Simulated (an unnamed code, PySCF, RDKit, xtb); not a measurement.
**C5H9ClO2: ranking a sample of isomers**

Which of a sample of isomers of C5H9ClO2 is the most stable in the gas at 298.15 K, and what are its properties? The sample is small against all isomers, and the most stable one of this formula need not be in it.

The funnel: GFN2-xTB relaxations, single points with a density functional, relaxations at B3LYP-D3(BJ)/def2-SVP, harmonic vibrations (at GFN2-xTB), and a last energy at a higher level. All values are calculated.

## Step 1: Candidates

Isomers were taken from a list of plausible structures; this is a sample, not all of them. That gives 14 candidates.

```tsv
label	SMILES	spin
c070	COC/C(=C/Cl)OC	singlet
c338	CO[C@H](CCl)CC=O	singlet
c471	CO[C@@H]1OC[C@H]1CCl	singlet
c550	C=C(Cl)COCCO	singlet
c682	CC(=O)O[C@H](C)CCl	singlet
c724	CO/C=C(/Cl)CCO	singlet
c727	CO[C@@H]1C[C@@H](Cl)CO1	singlet
c779	C[C@H](CCl)COC=O	singlet
c789	ClC[C@@H]1COCCO1	singlet
c828	ClCC1COCOC1	singlet
c867	CC[C@H](OC)C(=O)Cl	singlet
c898	C=C(OC)OCCCl	singlet
c907	CC(C)(Cl)CC(=O)O	singlet
c936	CO/C=C(\Cl)CCO	singlet
```

Candidates are built by distance geometry, with a force field where one applies, in up to four conformers (letters a to d).

## Step 2: First filter: tight binding

All 50 starts are relaxed the same way. One of them, c724a (taken from a list of plausible isomers, embedded by distance geometry and MMFF94), in full:

start.xyz

```xyz
17
c724a
C      1.603726    -0.562566    -0.647888
C      0.019871     0.019323     0.907561
C     -1.219272     0.458410     1.287130
C     -2.026346     1.359793     0.422380
C     -1.588975     2.831927     0.508533
Cl    -1.905703    -0.022121     2.786986
O      0.613786     0.337606    -0.226074
O     -0.510662     3.097022    -0.383676
H      2.026191    -0.239377    -1.660766
H      2.410444    -0.593320     0.072948
H      1.199562    -1.563035    -0.794106
H      0.621918    -0.663187     1.541878
H     -2.025651     1.065692    -0.603233
H     -3.061451     1.286356     0.742068
H     -2.427735     3.507614     0.227187
H     -1.289949     3.141717     1.541194
H      0.090244     2.371895    -0.287686
```

Command:

```sh
xtb start.xyz --gfn 2 --opt
```

Output, cut to the lines that bear on the results:

```text
* xtb version 6.7.1
[...]
          :  # basis functions                  47          :
[...]
          :  # electrons                        48          :
[...]
          :  Hamiltonian                  GFN2-xTB          :
[...]
          :  net charge                          0          :
          :  unpaired electrons                  0          :
[...]
   *** convergence criteria satisfied after 12 iterations ***
[...]
   *** GEOMETRY OPTIMIZATION CONVERGED AFTER 10 ITERATIONS ***
[...]
   *** convergence criteria satisfied after 3 iterations ***
[...]
         ::                     SUMMARY                     ::
         :::::::::::::::::::::::::::::::::::::::::::::::::::::
         :: total energy             -27.946701516144 Eh    ::
         :: gradient norm              0.000313824361 Eh/a0 ::
         :: HOMO-LUMO gap              4.400329166569 eV    ::
         ::.................................................::
         :: SCC energy               -28.204346281502 Eh    ::
         :: -> isotropic ES            0.041326808580 Eh    ::
         :: -> anisotropic ES          0.000277755463 Eh    ::
         :: -> anisotropic XC          0.003813948953 Eh    ::
         :: -> dispersion             -0.011706648593 Eh    ::
         :: repulsion energy           0.257644765358 Eh    ::
         :: add. restraining           0.000000000000 Eh    ::
         :: total charge               0.000000000000 e     ::
         :::::::::::::::::::::::::::::::::::::::::::::::::::::
[...]
        24        2.0000           -0.3848040             -10.4710 (HOMO)
        25                         -0.2230949              -6.0707 (LUMO)
[...]
          | TOTAL ENERGY              -27.946701516144 Eh   |
          | GRADIENT NORM               0.000313824361 Eh/α |
          | HOMO-LUMO GAP               4.400329166569 eV   |
           -------------------------------------------------
[...]
```

## Step 3: Distinct minima at GFN2-xTB

50 of the 50 relaxations converged; 1 ended on a minimum already found. 49 distinct structures remain, the lowest 22 here:

```tsv
label	start	SMILES after	spin	energy (kcal/mol)
c907a	drawn	CC(C)(Cl)CC(=O)O	singlet	0.0
c907b	drawn	CC(C)(Cl)CC(=O)O	singlet	0.3
c907c	drawn	CC(C)(Cl)CC(=O)O	singlet	1.9
c682b	drawn	CC(=O)O[C@H](C)CCl	singlet	5.3
c682a	drawn	CC(=O)O[C@H](C)CCl	singlet	5.6
c682c	drawn	CC(=O)O[C@H](C)CCl	singlet	6.0
c727a	drawn	CO[C@@H]1C[C@@H](Cl)CO1	singlet	12.0
c828a	drawn	ClCC1COCOC1	singlet	12.5
c779a	drawn	C[C@H](CCl)COC=O	singlet	12.8
c779b	drawn	C[C@H](CCl)COC=O	singlet	12.8
c779c	drawn	C[C@H](CCl)COC=O	singlet	14.1
c779d	drawn	C[C@H](CCl)COC=O	singlet	14.7
c727b	drawn	CO[C@@H]1C[C@@H](Cl)CO1	singlet	15.5
c828b	drawn	ClCC1COCOC1	singlet	16.5
c828c	drawn	ClCC1COCOC1	singlet	16.7
c789b	drawn	ClC[C@@H]1COCCO1	singlet	17.7
c789a	drawn	ClC[C@@H]1COCCO1	singlet	19.2
c867b	drawn	CC[C@H](OC)C(=O)Cl	singlet	22.1
c867a	drawn	CC[C@H](OC)C(=O)Cl	singlet	22.1
c789c	drawn	ClC[C@@H]1COCCO1	singlet	22.1
c867d	drawn	CC[C@H](OC)C(=O)Cl	singlet	22.1
c867c	drawn	CC[C@H](OC)C(=O)Cl	singlet	22.2
```

## Step 4: Single points on the low minima

A choice of the minima (the low ones first, few conformers of a pattern, up to a cap) and the lowest that fell apart get a single point at r2SCAN-D4/def2-SVP on the tight-binding geometry, and one at HF/STO-3G for comparison. The lowest singlets are also tried as triplets at the same geometry (label ending in t). Within 30 kcal/mol but not screened, among others: c907c, c682c, c779c, c779d, c828c, c789c, c867d, c867c, c789d. The first, c907a:

input.yaml

```yaml
crystal:
  periodic: [false, false, false]
  atoms:
    - {symbol: C, position_ang: [-1.700843, -0.176227, -0.210966]}
    - {symbol: C, position_ang: [-0.199082, -0.246573, 0.021840]}
    - {symbol: C, position_ang: [0.141483, -0.940140, 1.329508]}
    - {symbol: C, position_ang: [0.444199, 1.144013, -0.070618]}
    - {symbol: C, position_ang: [-0.208799, 2.130468, 0.870716]}
    - {symbol: Cl, position_ang: [0.513757, -1.224647, -1.327413]}
    - {symbol: O, position_ang: [-0.285230, 2.029445, 2.065063]}
    - {symbol: O, position_ang: [-0.711440, 3.175096, 0.207031]}
    - {symbol: H, position_ang: [-2.122032, -1.176711, -0.271689]}
    - {symbol: H, position_ang: [-2.173283, 0.348083, 0.617531]}
    - {symbol: H, position_ang: [-1.924302, 0.351123, -1.135565]}
    - {symbol: H, position_ang: [1.213967, -1.099436, 1.411355]}
    - {symbol: H, position_ang: [-0.358652, -1.903513, 1.390749]}
    - {symbol: H, position_ang: [-0.181092, -0.316963, 2.160672]}
    - {symbol: H, position_ang: [1.501001, 1.067577, 0.193754]}
    - {symbol: H, position_ang: [0.357644, 1.533021, -1.085461]}
    - {symbol: H, position_ang: [-1.122841, 3.809033, 0.816403]}
basis:
  gaussian: {orbitals: def2-SVP}
hamiltonian: {xc: {name: r2SCAN}, dispersion: d4}
scf: {lower_state_search: off}
```

Command:

```sh
dft run input.yaml --threads 4 --pin off --max-ram 7830MiB --events-out events.jsonl --progress --plain --runs-dir runs
```

Output, cut to the lines that bear on the results:

```text
Warning: RAYON_NUM_THREADS=4 ignored (pool sized by the plan → 4); use --threads N
Functional definition: r2SCAN
  name "r2SCAN"
[...]
1793 factors; their error is unknown
[...]
mean field -21932.57745519 eV, -806.0073550431 hartree, gradient 4.5e-6 eV, S^2 0.000000; 0 other end points of the search recorded, 0 dependent functions left out
reference -21932.57746536 eV, -806.0073554171 hartree; 36, 36 occupied and 125, 125 virtual orbitals, 1793 factors
Total energy: -21932.69756028 eV, -806.0117688238 hartree
Checks for a lower state left out: stability, starts, cluster_reference, orbital_swaps, neighbouring_geometries, increment
```

It took 2.5 s on 4 threads of Arm Neoverse V1, shared host; peak memory 0.23 GiB.

Relative energies in kcal/mol, each column from its lowest structure that stays in one piece:

```tsv
label	SMILES	spin	GFN2-xTB	HF/STO-3G	r2SCAN-D4/def2-SVP
c907a	CC(C)(Cl)CC(=O)O	singlet	0.0	16.9	0.0
c907b	CC(C)(Cl)CC(=O)O	singlet	0.3	17.0	0.0
c682a	CC(=O)O[C@H](C)CCl	singlet	5.6	13.8	8.0
c682b	CC(=O)O[C@H](C)CCl	singlet	5.3	14.0	8.4
c779b	C[C@H](CCl)COC=O	singlet	12.8	22.7	16.2
c779a	C[C@H](CCl)COC=O	singlet	12.8	22.9	16.9
c867b	CC[C@H](OC)C(=O)Cl	singlet	22.1	25.7	26.0
c867a	CC[C@H](OC)C(=O)Cl	singlet	22.1	26.0	27.2
c828a	ClCC1COCOC1	singlet	12.5	1.4	33.2
c727a	CO[C@@H]1C[C@@H](Cl)CO1	singlet	12.0	0.0	34.1
c727b	CO[C@@H]1C[C@@H](Cl)CO1	singlet	15.5	4.2	38.6
c828b	ClCC1COCOC1	singlet	16.5	5.5	39.0
c789b	ClC[C@@H]1COCCO1	singlet	17.7	5.9	39.6
c789a	ClC[C@@H]1COCCO1	singlet	19.2	5.0	39.8
c907at	CC(C)(Cl)CC(=O)O	triplet	–	–	118.9
c682at	CC(=O)O[C@H](C)CCl	triplet	–	–	130.3
```

Measured from c907a, GFN2-xTB misplaces c727b by 23 kcal/mol against r2SCAN-D4/def2-SVP, so minima dropped on its energies alone could hide the lowest isomer.

## Step 5: Relaxing the best candidates

3 candidates are relaxed at B3LYP-D3(BJ)/def2-SVP (chosen among the lowest in one piece, one conformer a pattern). The first, c907a:

Edit input.yaml of step 4 so:

```diff
@@ -21,4 +21,10 @@
 basis:
-  gaussian: {orbitals: def2-SVP}
-hamiltonian: {xc: {name: r2SCAN}, dispersion: d4}
-scf: {lower_state_search: off}
+  gaussian:
+    orbitals: def2-SVP
+hamiltonian:
+  xc: {name: B3LYP}
+  dispersion: d3bj
+scf:
+  lower_state_search: off
+relax:
+  f_tol: 0.006
```

Command:

```sh
dft run input.yaml --threads 4 --pin off --max-ram 7830MiB --events-out events.jsonl --progress --plain --runs-dir runs
```

Output:

```text
Warning: RAYON_NUM_THREADS=4 ignored (pool sized by the plan → 4); use --threads N
The last accepted step is kept in runs//last_step.txt (removed where the run ends without a failure and the disk answers)
Functional definition: B3LYP
  name "B3LYP"
  parameter a0 = 0.2
  parameter ax = 0.72
  parameter ac = 0.81
  exchange = (1 - a0 - ax)*slater_x + ax*b88_x + a0*exact_x
  correlation = (1 - ac)*vwn_rpa_c + ac*lyp_c
these checks for a lower state are left out or cut short: stability, starts, cluster_reference, orbital_swaps, neighbouring_geometries, increment
1785 factors; integrals over basis functions are off by at most 4.0e-4 eV
mean field evaluation 1: about -21926.5460 eV, gradient 7.6e1 eV
mean field evaluation 2: about -21917.6962 eV, gradient 1.0e2 eV
mean field evaluation 4: about -21938.7888 eV, gradient 5.7e0 eV
mean field evaluation 8: about -21938.8970 eV, gradient 4.2e-1 eV
mean field evaluation 16: about -21938.8973 eV, gradient 5.3e-5 eV
mean field -21938.89734781 eV, -806.2396068132 hartree, gradient 2.7e-6 eV, S^2 0.000000; 0 other end points of the search recorded, 0 dependent functions left out
the calculation of the forces begins
reference -21938.89760834 eV, -806.2396163875 hartree; 36, 36 occupied and 125, 125 virtual orbitals, 1785 factors
relax step   1: F+E_penalty+E_count = -21939.69054747 eV  Δ(F+E_penalty+E_count) = +0.000e0 eV  max|allowed force component| = 7.180e-1 eV/Å  Δτ_max = 0.0000 Å  (17 SCF iters, accepted)
these checks for a lower state are left out or cut short: stability, starts, cluster_reference, orbital_swaps, neighbouring_geometries, increment
1785 factors; integrals over basis functions are off by at most 3.6e-4 eV
mean field -21938.94489221 eV, -806.2413540378 hartree, gradient 1.5e-6 eV, S^2 0.000000; 0 other end points of the search recorded, 0 dependent functions left out
the calculation of the forces begins
reference -21938.94515338 eV, -806.2413636355 hartree; 36, 36 occupied and 125, 125 virtual orbitals, 1785 factors
relax step   2: F+E_penalty+E_count = -21939.73092984 eV  Δ(F+E_penalty+E_count) = -4.038e-2 eV  max|allowed force component| = 3.707e-1 eV/Å  Δτ_max = 0.0466 Å  (20 SCF iters, accepted)
these checks for a lower state are left out or cut short: stability, starts, cluster_reference, orbital_swaps, neighbouring_geometries, increment
1785 factors; integrals over basis functions are off by at most 3.5e-4 eV
mean field evaluation 32: about -21938.9553 eV, gradient 1.4e-4 eV
mean field -21938.95533715 eV, -806.2417378821 hartree, gradient 1.7e-6 eV, S^2 0.000000; 0 other end points of the search recorded, 0 dependent functions left out
the calculation of the forces begins
reference -21938.95559939 eV, -806.2417475194 hartree; 36, 36 occupied and 125, 125 virtual orbitals, 1785 factors
relax step   3: F+E_penalty+E_count = -21939.73767573 eV  Δ(F+E_penalty+E_count) = -6.746e-3 eV  max|allowed force component| = 3.003e-1 eV/Å  Δτ_max = 0.0523 Å  (21 SCF iters, accepted)
[... from here on, the SCF cycles and remarks between the steps are left out ...]
relax step   4: F+E_penalty+E_count = -21939.74262092 eV  Δ(F+E_penalty+E_count) = -4.945e-3 eV  max|allowed force component| = 8.798e-2 eV/Å  Δτ_max = 0.0193 Å  (21 SCF iters, accepted)
relax step   5: F+E_penalty+E_count = -21939.74247838 eV  Δ(F+E_penalty+E_count) = +1.425e-4 eV  max|allowed force component| = 1.274e-1 eV/Å  Δτ_max = 0.0191 Å  (21 SCF iters, rejected (line search))
relax step   6: F+E_penalty+E_count = -21939.74359381 eV  Δ(F+E_penalty+E_count) = -9.729e-4 eV  max|allowed force component| = 3.692e-2 eV/Å  Δτ_max = 0.0093 Å  (15 SCF iters, accepted)
relax step   7: F+E_penalty+E_count = -21939.74377427 eV  Δ(F+E_penalty+E_count) = -1.805e-4 eV  max|allowed force component| = 4.031e-2 eV/Å  Δτ_max = 0.0168 Å  (21 SCF iters, accepted)
relax step   8: F+E_penalty+E_count = -21939.74417121 eV  Δ(F+E_penalty+E_count) = -3.969e-4 eV  max|allowed force component| = 3.385e-2 eV/Å  Δτ_max = 0.0257 Å  (21 SCF iters, accepted)
relax step   9: F+E_penalty+E_count = -21939.74469968 eV  Δ(F+E_penalty+E_count) = -5.285e-4 eV  max|allowed force component| = 8.876e-2 eV/Å  Δτ_max = 0.0542 Å  (20 SCF iters, accepted)
relax step  10: F+E_penalty+E_count = -21939.74519472 eV  Δ(F+E_penalty+E_count) = -4.950e-4 eV  max|allowed force component| = 1.960e-1 eV/Å  Δτ_max = 0.0553 Å  (20 SCF iters, accepted)
relax step  11: F+E_penalty+E_count = -21939.74601710 eV  Δ(F+E_penalty+E_count) = -8.224e-4 eV  max|allowed force component| = 1.924e-1 eV/Å  Δτ_max = 0.0270 Å  (21 SCF iters, accepted)
relax step  12: F+E_penalty+E_count = -21939.74485703 eV  Δ(F+E_penalty+E_count) = +1.160e-3 eV  max|allowed force component| = 4.761e-1 eV/Å  Δτ_max = 0.1146 Å  (20 SCF iters, rejected (line search))
relax step  13: F+E_penalty+E_count = -21939.74850741 eV  Δ(F+E_penalty+E_count) = -2.490e-3 eV  max|allowed force component| = 6.755e-2 eV/Å  Δτ_max = 0.0573 Å  (20 SCF iters, accepted)
relax step  14: F+E_penalty+E_count = -21939.75150132 eV  Δ(F+E_penalty+E_count) = -2.994e-3 eV  max|allowed force component| = 2.894e-1 eV/Å  Δτ_max = 0.0975 Å  (20 SCF iters, accepted)
relax step  15: F+E_penalty+E_count = -21939.75132904 eV  Δ(F+E_penalty+E_count) = +1.723e-4 eV  max|allowed force component| = 6.125e-1 eV/Å  Δτ_max = 0.0996 Å  (20 SCF iters, rejected (line search))
relax step  16: F+E_penalty+E_count = -21939.75068771 eV  Δ(F+E_penalty+E_count) = +8.136e-4 eV  max|allowed force component| = 5.755e-1 eV/Å  Δτ_max = 0.0498 Å  (20 SCF iters, rejected (line search))
relax step  17: F+E_penalty+E_count = -21939.75349365 eV  Δ(F+E_penalty+E_count) = -1.992e-3 eV  max|allowed force component| = 8.842e-2 eV/Å  Δτ_max = 0.0242 Å  (21 SCF iters, accepted)
relax step  18: F+E_penalty+E_count = -21939.75727373 eV  Δ(F+E_penalty+E_count) = -3.780e-3 eV  max|allowed force component| = 3.929e-2 eV/Å  Δτ_max = 0.0750 Å  (20 SCF iters, accepted)
relax step  19: F+E_penalty+E_count = -21939.76102085 eV  Δ(F+E_penalty+E_count) = -3.747e-3 eV  max|allowed force component| = 3.372e-1 eV/Å  Δτ_max = 0.1097 Å  (20 SCF iters, accepted)
relax step  20: F+E_penalty+E_count = -21939.76355981 eV  Δ(F+E_penalty+E_count) = -2.539e-3 eV  max|allowed force component| = 3.172e-1 eV/Å  Δτ_max = 0.0699 Å  (20 SCF iters, accepted)
relax step  21: F+E_penalty+E_count = -21939.76666674 eV  Δ(F+E_penalty+E_count) = -3.107e-3 eV  max|allowed force component| = 2.756e-1 eV/Å  Δτ_max = 0.0446 Å  (20 SCF iters, accepted)
relax step  22: F+E_penalty+E_count = -21939.77004543 eV  Δ(F+E_penalty+E_count) = -3.379e-3 eV  max|allowed force component| = 2.991e-1 eV/Å  Δτ_max = 0.1051 Å  (20 SCF iters, accepted)
relax step  23: F+E_penalty+E_count = -21939.75737004 eV  Δ(F+E_penalty+E_count) = +1.268e-2 eV  max|allowed force component| = 8.153e-1 eV/Å  Δτ_max = 0.1752 Å  (21 SCF iters, rejected (line search))
relax step  24: F+E_penalty+E_count = -21939.77632317 eV  Δ(F+E_penalty+E_count) = -6.278e-3 eV  max|allowed force component| = 5.125e-2 eV/Å  Δτ_max = 0.0876 Å  (21 SCF iters, accepted)
relax step  25: F+E_penalty+E_count = -21939.77375890 eV  Δ(F+E_penalty+E_count) = +2.564e-3 eV  max|allowed force component| = 1.409e-1 eV/Å  Δτ_max = 0.0871 Å  (21 SCF iters, rejected (line search))
relax step  26: F+E_penalty+E_count = -21939.77838060 eV  Δ(F+E_penalty+E_count) = -2.057e-3 eV  max|allowed force component| = 2.229e-2 eV/Å  Δτ_max = 0.0436 Å  (20 SCF iters, accepted)
relax step  27: F+E_penalty+E_count = -21939.77948611 eV  Δ(F+E_penalty+E_count) = -1.106e-3 eV  max|allowed force component| = 8.517e-2 eV/Å  Δτ_max = 0.0488 Å  (20 SCF iters, accepted)
relax step  28: F+E_penalty+E_count = -21939.77983888 eV  Δ(F+E_penalty+E_count) = -3.528e-4 eV  max|allowed force component| = 1.000e-1 eV/Å  Δτ_max = 0.0496 Å  (20 SCF iters, accepted)
relax step  29: F+E_penalty+E_count = -21939.77996681 eV  Δ(F+E_penalty+E_count) = -1.279e-4 eV  max|allowed force component| = 1.410e-1 eV/Å  Δτ_max = 0.0259 Å  (21 SCF iters, accepted)
relax step  30: F+E_penalty+E_count = -21939.78060754 eV  Δ(F+E_penalty+E_count) = -6.407e-4 eV  max|allowed force component| = 2.459e-2 eV/Å  Δτ_max = 0.0168 Å  (21 SCF iters, accepted)
relax step  31: F+E_penalty+E_count = -21939.78069679 eV  Δ(F+E_penalty+E_count) = -8.925e-5 eV  max|allowed force component| = 1.753e-2 eV/Å  Δτ_max = 0.0108 Å  (16 SCF iters, accepted)
relax step  32: F+E_penalty+E_count = -21939.78073587 eV  Δ(F+E_penalty+E_count) = -3.908e-5 eV  max|allowed force component| = 1.477e-2 eV/Å  Δτ_max = 0.0095 Å  (16 SCF iters, accepted)
these checks for a lower state are left out or cut short: stability, starts, cluster_reference, orbital_swaps, neighbouring_geometries, increment
1785 factors; integrals over basis functions are off by at most 3.4e-4 eV
mean field -21939.00261864 eV, -806.2434754450 hartree, gradient 1.8e-6 eV, S^2 0.000000; 0 other end points of the search recorded, 0 dependent functions left out
the calculation of the forces begins
reference -21939.00288286 eV, -806.2434851550 hartree; 36, 36 occupied and 125, 125 virtual orbitals, 1785 factors
relax step  33: F+E_penalty+E_count = -21939.78075249 eV  Δ(F+E_penalty+E_count) = -1.662e-5 eV  max|allowed force component| = 3.814e-3 eV/Å  Δτ_max = 0.0109 Å  (21 SCF iters, accepted)
Total energy: -21939.78101671 eV, -806.2720810464 hartree
Atom 0 at    -1.752253    -0.409946    -0.226152 Å, force    -0.000097    -0.000547    -0.000864 eV/Å
Atom 1 at    -0.255647    -0.257702     0.021368 Å, force    -0.001570     0.001589     0.001863 eV/Å
Atom 2 at     0.172344    -0.854777     1.357264 Å, force     0.001002    -0.000470     0.000124 eV/Å
Atom 3 at     0.225225     1.187546    -0.157235 Å, force     0.001836    -0.001431    -0.002507 eV/Å
Atom 4 at    -0.344984     2.195003     0.819161 Å, force    -0.000649     0.000529     0.002680 eV/Å
Atom 5 at     0.616433    -1.211145    -1.306524 Å, force    -0.000064     0.000919     0.000108 eV/Å
Atom 6 at    -1.127321     1.981920     1.713715 Å, force     0.002059     0.002058    -0.003336 eV/Å
Atom 7 at     0.142621     3.425094     0.568584 Å, force    -0.002052    -0.003814     0.001275 eV/Å
Atom 8 at    -2.041073    -1.469649    -0.182258 Å, force    -0.000432     0.000255     0.000045 eV/Å
Atom 9 at    -2.306012     0.143818     0.546018 Å, force     0.000523    -0.000106    -0.000311 eV/Å
Atom 10 at    -2.028361    -0.017944    -1.216181 Å, force     0.000114    -0.000020     0.000549 eV/Å
Atom 11 at     1.261469    -0.777356     1.491070 Å, force    -0.000708    -0.000155     0.000017 eV/Å
Atom 12 at    -0.106563    -1.916823     1.408224 Å, force     0.000131     0.000387    -0.000079 eV/Å
Atom 13 at    -0.328550    -0.313985     2.173435 Å, force     0.000399    -0.000051    -0.000387 eV/Å
Atom 14 at     1.323062     1.233979    -0.077325 Å, force    -0.000597     0.000271    -0.000405 eV/Å
Atom 15 at    -0.009148     1.542015    -1.173694 Å, force     0.000307    -0.000561     0.000958 eV/Å
Atom 16 at    -0.256787     4.023602     1.223441 Å, force    -0.000201     0.001147     0.000270 eV/Å
Dipole moment:    -0.013961     0.352371     0.115269 e Å
Checks for a lower state left out: stability, starts, cluster_reference, orbital_swaps, neighbouring_geometries, increment
```

Wall time 1.7 min (4 threads of Arm Neoverse V1, shared host); peak memory 0.47 GiB.

Energy change by step (eV): 0.0000, -0.0404, -0.0471, -0.0521, -0.0519, -0.0530, -0.0532, -0.0536, -0.0542, -0.0546, -0.0555, -0.0543, -0.0580, -0.0610, -0.0608, -0.0601, -0.0629, -0.0667, -0.0705, -0.0730, -0.0761, -0.0795, -0.0668, -0.0858, -0.0832, -0.0878, -0.0889, -0.0893, -0.0894, -0.0901.

After the run. Bond lengths: C1–C2 1.525 Å, C2–C3 1.525 Å, C2–C4 1.534 Å, C4–C5 1.514 Å, C2–Cl6 1.853 Å, C5–O7 1.207 Å, C5–O8 1.347 Å, C1–H9 1.099 Å, C1–H10 1.100 Å, C1–H11 1.100 Å, C3–H12 1.100 Å, C3–H13 1.099 Å, C3–H14 1.100 Å, C4–H15 1.102 Å, C4–H16 1.102 Å, O8–H17 0.973 Å. Some angles: C1–C2–C3 112.3°, C1–C2–C4 112.5°, C1–C2–Cl6 107.1°, C3–C2–C4 112.5°, C3–C2–Cl6 107.1°, C4–C2–Cl6 104.7°, C2–C4–C5 115.7°, C4–C5–O7 127.2°, C4–C5–O8 110.6°, O7–C5–O8 122.3°.

(Continued in part 2 of 3.)
